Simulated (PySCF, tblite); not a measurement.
**C₅H₁₁ClGe₂: geometry, infrared bands and NMR shifts**

Aim: predict the infrared bands and NMR shifts of C₅H₁₁ClGe₂ (`Cl[C@@H]1C=CC[C@@H]1[GeH2][GeH3]`).

The runs use tblite 0.8.0 and PySCF 2.14.0, with density-fitted response routines of our own; the level of theory stands in each step. All values are computed, except where a source is named. Atoms count from 0, in the outputs and in this text.

**1. The starting structure**

19 atoms, charge 0, multiplicity 1; geometry from: force field or distance geometry start.

Bonds of the start (Å): Cl0–C1 1.80, C1–C2 1.47, C2–C3 1.33, C3–C4 1.48, C4–C5 1.52, C5–Ge6 1.96, Ge6–Ge7 2.40, C5–C1 1.54, C1–H8 1.11, C2–H9 1.09, C3–H10 1.08, C4–H11 1.12, C4–H12 1.11, C5–H13 1.12, Ge6–H14 1.55, Ge6–H15 1.53, Ge7–H16 1.55, Ge7–H17 1.54, Ge7–H18 1.55.

**2. Geometry optimisation with GFN2-xTB**

What the job is given:

```
{"job": {"kind": "relax", "xc": "GFN2-xTB", "basis": "xTB"}, "charge": 0, "multiplicity": 1}
Cl    -0.546800    -0.635200     2.157800
C     -0.687200     0.686300     0.939500
C     -2.116700     0.978100     0.751000
C     -2.563000     0.571500    -0.439400
C     -1.484200    -0.071700    -1.226600
C     -0.214700     0.303700    -0.474000
Ge     1.172200    -1.081600    -0.594500
Ge     3.110300    -0.374400     0.635200
H     -0.141100     1.578200     1.321000
H     -2.773600     1.424000     1.505100
H     -3.602000     0.628200    -0.745600
H     -1.473500     0.331900    -2.266800
H     -1.647700    -1.168300    -1.242000
H      0.221500     1.217400    -0.944900
H      0.635000    -2.410600    -0.008400
H      1.550000    -1.293500    -2.065800
H      2.719200    -0.151500     2.118500
H      3.631400     0.942700     0.030000
H      4.201300    -1.466000     0.542300
```

Started as:

```
> OMP_NUM_THREADS=1 python probes_run.py task.json out
```

The driver reads the jobs from task.json and runs them one after another.

The program printed:

```text
step      E/eV     max force
  0    -671.86878    1.470
  1    -671.96659    0.666
  2    -672.02783    0.683
  3    -672.08200    0.539
  4    -672.10581    0.488
  5    -672.12287    0.329
  6    -672.13502    0.263
  7    -672.14515    0.282
  8    -672.15451    0.279
  9    -672.16116    0.191
 10    -672.16549    0.147
 11    -672.16910    0.143
 12    -672.17292    0.143
 13    -672.17599    0.131
 14    -672.17757    0.071
 15    -672.17830    0.081
 16    -672.17898    0.081
 17    -672.17993    0.105
 18    -672.18095    0.092
 19    -672.18180    0.073
 20    -672.18241    0.057
 21    -672.18292    0.060
 22    -672.18340    0.060
 23    -672.18387    0.054
 24    -672.18435    0.068
 25    -672.18487    0.061
 26    -672.18539    0.073
 27    -672.18584    0.056
 28    -672.18618    0.042
 29    -672.18647    0.040
 30    -672.18674    0.045
 31    -672.18699    0.042
 32    -672.18721    0.041
 33    -672.18744    0.045
 34    -672.18771    0.050
 35    -672.18805    0.060
 36    -672.18839    0.048
 37    -672.18867    0.039
 38    -672.18886    0.033
 39    -672.18904    0.033
 40    -672.18926    0.036
 41    -672.18956    0.046
 42    -672.18992    0.046
 43    -672.19033    0.056
 44    -672.19073    0.057
 45    -672.19111    0.048
 46    -672.19150    0.060
 47    -672.19187    0.053
 48    -672.19224    0.048
 49    -672.19260    0.048
 50    -672.19293    0.039
 51    -672.19321    0.037
 52    -672.19344    0.028
 53    -672.19362    0.031
 54    -672.19377    0.028
 55    -672.19388    0.025
 56    -672.19399    0.022
 57    -672.19410    0.025
 58    -672.19421    0.026
 59    -672.19430    0.026
 60    -672.19436    0.020
 61    -672.19441    0.016
 62    -672.19446    0.016
 63    -672.19450    0.014
 64    -672.19453    0.011
 65    -672.19456    0.011
 66    -672.19459    0.016
 67    -672.19463    0.017
 68    -672.19467    0.012
 69    -672.19470    0.013
 70    -672.19473    0.014
 71    -672.19477    0.015
 72    -672.19482    0.018
 73    -672.19489    0.018
 74    -672.19496    0.021
 75    -672.19503    0.019
 76    -672.19509    0.020
 77    -672.19513    0.016
 78    -672.19517    0.013
 79    -672.19522    0.017
 80    -672.19527    0.021
 81    -672.19534    0.021
 82    -672.19539    0.014
 83    -672.19543    0.011
 84    -672.19546    0.012
 85    -672.19550    0.020
 86    -672.19555    0.024
 87    -672.19561    0.017
 88    -672.19565    0.013
 89    -672.19567    0.011
 90    -672.19569    0.011
 91    -672.19571    0.012
 92    -672.19574    0.013
 93    -672.19577    0.015
 94    -672.19580    0.014
 95    -672.19582    0.009
```

Relaxation path: (not every step is listed)

```csv
step,energy from step 0 (eV),largest force (eV/Å)
0,0.0000,1.4704
1,-0.0978,0.6658
2,-0.1590,0.6830
3,-0.2132,0.5386
4,-0.2370,0.4876
5,-0.2541,0.3286
6,-0.2662,0.2632
7,-0.2764,0.2815
8,-0.2857,0.2794
16,-0.3102,0.0809
24,-0.3156,0.0684
32,-0.3184,0.0406
40,-0.3205,0.0357
48,-0.3235,0.0483
56,-0.3252,0.0222
64,-0.3257,0.0108
72,-0.3260,0.0179
80,-0.3265,0.0210
88,-0.3269,0.0132
90,-0.3269,0.0108
91,-0.3269,0.0120
92,-0.3270,0.0130
93,-0.3270,0.0153
94,-0.3270,0.0142
95,-0.3270,0.0091
```

Close pairs (by a distance rule), those that changed most:

```csv
bond,before (Å),after (Å),change (Å)
Ge7–H16,1.550,1.495,-0.055
Ge7–H18,1.546,1.499,-0.047
Ge6–H14,1.549,1.507,-0.042
Ge7–H17,1.540,1.502,-0.039
C5–Ge6,1.964,1.994,+0.030
C4–H11,1.116,1.091,-0.025
C1–H8,1.113,1.090,-0.023
C5–H13,1.117,1.094,-0.023
```

The next job starts from the end point, and lists it.

**3. Infrared spectrum with GFN2-xTB**

What the job is given:

```
{"job": {"kind": "ir", "xc": "GFN2-xTB", "basis": "xTB"}, "charge": 0, "multiplicity": 1}
Cl    -0.332128    -0.509712     2.003069
C     -0.669565     0.813852     0.829155
C     -2.143183     1.014514     0.741728
C     -2.630184     0.498172    -0.375823
C     -1.563323    -0.107134    -1.230895
C     -0.257873     0.366655    -0.570498
Ge     1.181371    -1.012751    -0.545986
Ge     3.103110    -0.464524     0.749796
H     -0.112033     1.672548     1.204298
H     -2.698543     1.476164     1.538787
H     -3.666451     0.478034    -0.665838
H     -1.635609     0.206611    -2.273086
H     -1.655306    -1.198712    -1.209312
H      0.099681     1.251455    -1.105389
H      0.577853    -2.358254    -0.234999
H      1.596219    -1.160496    -2.001808
H      2.880201    -0.343439     2.223264
H      3.703848     0.845685     0.328865
H      4.212111    -1.459417     0.587210
```

The program printed:

```text
mode    cm-1     km/mol
  1     -67.1      0.08
  2      39.1      0.14
  3      54.6      0.15
  4      75.6      0.45
  5     141.4      8.41
  6     202.7      0.27
  7     220.2      5.33
  8     272.4      2.21
  9     299.3      5.29
 10     357.4     38.86
 11     408.3     30.87
 12     417.9      4.47
 13     449.5      0.46
 14     518.1     12.48
 15     615.8    166.43
 16     642.3    545.48
 17     706.1     13.70
 18     725.7      3.73
 19     755.0      2.59
 20     786.8    245.10
 21     792.0    187.20
 22     865.4    161.39
 23     868.8    141.50
 24     874.5      0.63
 25     881.6    104.69
 26     935.1      3.05
 27     976.4      9.10
 28     995.8      8.19
 29    1031.1      3.73
 30    1098.8     11.21
 31    1103.7      1.18
 32    1117.1     10.22
 33    1167.9     17.60
 34    1195.1     19.27
 35    1231.6      2.16
 36    1264.1      0.12
 37    1286.6      1.33
 38    1293.0      0.91
 39    1463.4      4.84
 40    1682.5      6.17
 41    1851.7    356.04
 42    1933.5    142.02
 43    1951.9    520.47
 44    2022.3    501.52
 45    2047.5    570.26
 46    2915.0     10.13
 47    2919.6     44.06
 48    2957.4     23.48
 49    2981.1     32.10
 50    3115.5     18.74
 51    3133.0     31.18
```

Which atoms move in the most intense modes:

```
cm⁻¹  km/mol                                   atoms
 616   166.4                       H14 58 %, C1 13 %
 642   545.5                                H15 67 %
 787   245.1  H16 15 %, H17 14 %, H18 13 %, H10 11 %
 792   187.2             H10 15 %, H9 12 %, H16 11 %
1852   356.0                      H15 86 %, H14 12 %
1952   520.5                                H14 73 %
2022   501.5                      H18 48 %, H17 46 %
2048   570.3                      H16 75 %, H18 20 %
```

**4. Nuclear shieldings: PBE0/pcSseg-1**

Same as in step 3 but for these lines:

```diff
@@ -1,2 +1,2 @@
-{"job": {"kind": "ir", "xc": "GFN2-xTB", "basis": "xTB"}, "charge": 0, "multiplicity": 1}
+{"job": {"kind": "nmr", "xc": "PBE0", "basis": "pcSseg-1"}, "charge": 0, "multiplicity": 1}
 Cl    -0.332128    -0.509712     2.003069
```

Method: GIAO PBE0/pcSseg-1 NMR shielding, non-relativistic, gas phase.

The program printed:

```text
coarse grid: 74240 points
cycle   1  E = -4809.8367828090  dE = -3.508e-01  |g| = 1.201e+00  |ddm| = 4.205e+00
cycle   2  E = -4809.8079223422  dE =  2.886e-02  |g| = 1.175e+00  |ddm| = 1.201e+00
cycle   3  E = -4809.9328416483  dE = -1.249e-01  |g| = 1.269e-01  |ddm| = 7.789e-01
cycle   4  E = -4809.9350536586  dE = -2.212e-03  |g| = 5.377e-02  |ddm| = 1.676e-01
cycle   5  E = -4809.9357907720  dE = -7.371e-04  |g| = 1.119e-02  |ddm| = 6.150e-02
cycle   6  E = -4809.9358201239  dE = -2.935e-05  |g| = 3.404e-03  |ddm| = 1.300e-02
cycle   7  E = -4809.9358226443  dE = -2.520e-06  |g| = 1.114e-03  |ddm| = 3.885e-03
final grid: 152960 points
cycle   8  E = -4809.9357788547  dE =  3.597e-07  |g| = 1.719e-03  |ddm| = 3.706e-03
cycle   9  E = -4809.9357775040  dE =  1.351e-06  |g| = 2.882e-03  |ddm| = 4.847e-03
cycle  10  E = -4809.9357796052  dE = -2.101e-06  |g| = 1.997e-04  |ddm| = 2.956e-03
cycle  11  E = -4809.9357796150  dE = -9.828e-09  |g| = 3.252e-05  |ddm| = 2.197e-04
cycle  12  E = -4809.9357796153  dE = -2.510e-10  |g| = 7.876e-06  |ddm| = 3.867e-05
converged SCF energy = -4809.9357796153

GIAO shielding tensors (ppm)
atom      isotropic    diamagn.    paramagn.     s11        s22        s33       span
  0 Cl     702.523    1148.913    -446.390    480.245    662.520    964.804    484.558
  1 C      112.954     245.208    -132.254     81.451    126.145    131.265     49.814
  2 C       46.896     254.620    -207.724    -58.311     61.087    137.912    196.223
  3 C       40.248     255.679    -215.431    -64.867     43.947    141.665    206.531
  4 C      143.958     246.565    -102.607    118.806    142.810    170.257     51.451
  5 C      147.622     248.651    -101.029    117.461    155.848    169.558     52.097
  6 Ge    1561.556    2753.838   -1192.283   1431.022   1568.383   1685.263    254.241
  7 Ge    1664.209    2753.603   -1089.394   1586.590   1675.519   1730.518    143.928
  8 H       26.645      31.196      -4.551     23.148     24.937     31.850      8.703
  9 H       25.553      30.624      -5.071     23.413     26.350     26.896      3.483
 10 H       25.329      29.501      -4.172     23.780     25.580     26.627      2.847
 11 H       28.903      29.730      -0.827     23.652     27.044     36.014     12.363
 12 H       28.907      29.892      -0.985     23.582     29.620     33.521      9.939
 13 H       29.405      32.387      -2.982     25.353     27.009     35.852     10.499
 14 H       27.610      29.215      -1.605     21.054     23.276     38.501     17.447
 15 H       27.818      29.285      -1.467     20.177     23.216     40.061     19.883
 16 H       28.186      28.464      -0.277     20.081     24.831     39.646     19.565
 17 H       28.379      28.369       0.010     21.509     23.092     40.535     19.026
 18 H       28.361      27.963       0.398     21.137     22.355     41.591     20.454
```

Run time: 2.4 min. Hardware: 1 thread of Arm Neoverse N1, shared host; peak memory 1.1 GiB.

Shifts follow as δ = σ(reference) − σ, with reference shieldings (ppm) from runs at the same level and on the same kind of geometry: 1H TMS 31.72, 13C TMS 186.9, 73Ge GeMe4 1331, 35Cl HCl 950. The references are single molecules in the gas phase. Atoms listed in one row are averaged.

| atoms | environment | σ (ppm) | δ (ppm) |
| --- | --- | --- | --- |
| C3 | alkene CH | 40.2 | 146.7 |
| C2 | alkene CH | 46.9 | 140.0 |
| C1 | allylic sp3 CH bonded to Cl | 113.0 | 74.0 |
| C4 | allylic sp3 CH2 | 144.0 | 43.0 |
| C5 | sp3 CH bonded to Ge | 147.6 | 39.3 |
| H10 | hydrogen on an alkene CH | 25.33 | 6.39 |
| H9 | hydrogen on an alkene CH | 25.55 | 6.16 |
| H8 | hydrogen on an allylic sp3 CH bonded to Cl | 26.64 | 5.07 |
| H14 | hydrogen on a germanium bonded to C, Ge | 27.61 | 4.11 |
| H15 | hydrogen on a germanium bonded to C, Ge | 27.82 | 3.90 |
| H16, H17, H18 | hydrogen on a germanium bonded to Ge | 28.31 | 3.41 |
| H11 | hydrogen on an allylic sp3 CH2 | 28.90 | 2.81 |
| H12 | hydrogen on an allylic sp3 CH2 | 28.91 | 2.81 |
| H13 | hydrogen on an sp3 CH bonded to Ge | 29.40 | 2.31 |
| Cl0 | chlorine bonded to C | 703 | 247 |
| Ge6 | germanium bonded to C, Ge, 2 H | 1562 | -231 |
| Ge7 | germanium bonded to Ge, 3 H | 1664 | -333 |

The run also stored atomic charges by several schemes (e):

```csv
atoms,Mulliken,IAO,Hirshfeld,ESP fit
Cl0,-0.11,-0.12,-0.04,-0.14
C1,-0.18,-0.09,0.00,0.01
C2,-0.02,-0.17,-0.06,-0.35
C3,-0.12,-0.13,-0.03,-0.06
C4,-0.09,-0.26,-0.07,-0.07
C5,-0.54,-0.33,-0.10,-0.03
Ge6,0.18,0.35,0.22,0.04
Ge7,0.05,0.21,0.19,0.23
```

Mayer bond orders: Cl0–C1 0.96, C1–C2 1.01, C2–C3 1.84, C3–C4 1.04, C4–C5 0.98, C5–Ge6 0.84, Ge6–Ge7 0.92, C5–C1 0.95.

Ring of atoms C1, C2, C3, C4, C5: NICS(0) -2.6, NICS(1) -3.6, NICS(1)zz -3.9 ppm (means of both faces).

Orbitals, density, ELF and potential are computed afterwards from the orbital file.

Frontier orbitals at PBE0/pcSseg-1, with the share of their density that lies nearest to each atom:

```
orbital  energy (eV)                           lies on
   HOMO        -7.61  C2, C3 about 29 % each; Cl0 15 %
   LUMO        -0.42        C3 27 %; C2 19 %; Cl0 17 %
```

ELF in a plane through or near 8 of the atoms.

Ten even steps from ' ' (0.00) to '@' (1.00):
```
                                                        
                                                        
                                                        
                                    ==**..              
            --++++..              ..@@@@%%..            
          ::%%@@@@**        ::::  ++@@@@@@==            
          ::%%@@@@##      ..++++++**@@@@%%..            
          ..**####++      --==::%%::--++..              
      ..----..++--::--    ::**==**++%%##----::          
      **@@%%::**##::##--::--####::--==--%%@@@@..        
    ..@@@@@@==::..##==..::%%****++##++..@@@@@@==        
    ..@@@@@@%%==++%%::**::%%##%%**--%%**%%@@@@::        
      ++@@@@==..--==::**::==--====::==....----          
        ....    ..==##++==..  ::++**==..                
                ..##@@@@%%..    ::--::                  
                ::%%@@@@@@..                            
                  ++@@@@##..                            
                    ....                                
                                                        
                                                        
```
The map spans 14.1 Å across and 9.9 Å up, centred on the molecule. Atoms in the plane (x, y in Å): C1 (0.7, 1.1), C2 (2.2, 1.2), C3 (2.7, 0.0), C4 (1.7, -1.1), Ge6 (-1.3, -1.0), Ge7 (-3.2, 0.3), H9 (2.7, 2.2), H10 (3.7, -0.2).

log10 of the density (e/Å³) in the same plane.

Values, 10 rows by 14 columns:
```
-4.0 -4.0 -4.0 -4.0 -4.0 -4.0 -4.0 -4.0 -4.0 -4.0 -4.0 -4.0 -4.0 -4.0
-4.0 -4.0 -4.0 -3.7 -3.6 -4.0 -3.7 -3.4 -3.5 -3.1 -3.4 -4.0 -4.0 -4.0
-4.0 -4.0 -3.2 -2.2 -2.0 -2.6 -2.1 -1.7 -1.9 -1.1 -1.6 -3.3 -4.0 -4.0
-4.0 -3.5 -2.3 -0.9 -0.6 -1.7 -1.3 -0.3 -0.4  0.2 -0.9 -2.7 -4.0 -4.0
-4.0 -2.7 -1.4  0.0  0.6 -0.9 -1.1  0.0  0.0  0.4 -0.6 -1.7 -3.4 -4.0
-4.0 -2.4 -0.7 -0.1  0.1 -0.2 -0.2  0.0 -0.2  0.4  0.2 -1.0 -3.0 -4.0
-4.0 -2.8 -1.6 -1.2 -1.0  0.2  0.5 -0.6  0.1 -0.3 -1.3 -2.0 -3.6 -4.0
-4.0 -4.0 -3.0 -2.5 -1.7 -0.3 -0.6 -1.7 -1.1 -1.2 -2.4 -3.6 -4.0 -4.0
-4.0 -4.0 -4.0 -3.7 -2.4 -1.5 -1.7 -2.6 -2.6 -2.7 -3.6 -4.0 -4.0 -4.0
-4.0 -4.0 -4.0 -4.0 -3.7 -3.1 -3.2 -3.9 -4.0 -4.0 -4.0 -4.0 -4.0 -4.0
```
The map spans 14.1 Å across and 9.9 Å up, centred on the molecule. Atoms in the plane (x, y in Å): C1 (0.7, 1.1), C2 (2.2, 1.2), C3 (2.7, 0.0), C4 (1.7, -1.1), Ge6 (-1.3, -1.0), Ge7 (-3.2, 0.3), H9 (2.7, 2.2), H10 (3.7, -0.2).

On the surface of density 0.002 e/bohr³ the electrostatic potential runs from -0.72 V near Cl0 to 1.01 V near H10.

**5. Summary of results**

| quantity | value |
| --- | --- |
| strongest single infrared mode (GFN2-xTB) | 2048 cm⁻¹, 570 km/mol |
| zero-point energy (GFN2-xTB) | 82.4 kcal/mol |
| 13C shifts against TMS (PBE0/pcSseg-1) | 146.7, 140.0, 74.0, 43.0, 39.3 ppm |
| 1H shifts against TMS (PBE0/pcSseg-1, means over atoms taken as alike) | 6.39, 6.16, 5.07, 4.11, 3.90, 3.41, 2.81, 2.81, 2.31 ppm |
| 35Cl shifts against HCl (PBE0/pcSseg-1) | 247 ppm |
| 73Ge shifts against GeMe4 (PBE0/pcSseg-1) | -231, -333 ppm |
| surface potential, least and greatest | -0.72 V and 1.01 V |

What this shows: Relaxing lowered the energy by 0.327 eV in 95 steps; the close pair that moved most is Ge7–H16, from 1.550 to 1.495 Å. The lowest mode is imaginary (67i cm⁻¹), so the xTB geometry is not a minimum. The strongest single mode, at 2048 cm⁻¹, moves mainly H16. GFN2-xTB is a fitted tight-binding method: band positions and strengths are rough. Its intensities can rank the bands wrongly. At PBE0/pcSseg-1: The largest span, 485 ppm, is at Cl0, where the paramagnetic term is -446 ppm. By nearest atom (PBE0/pcSseg-1), the HOMO sits on C2, C3 about 29 % each; Cl0 15 % and the LUMO on C3 27 %; C2 19 %. Spin-orbit coupling is left out, which matters for shieldings and couplings at and beside the heavy atoms.
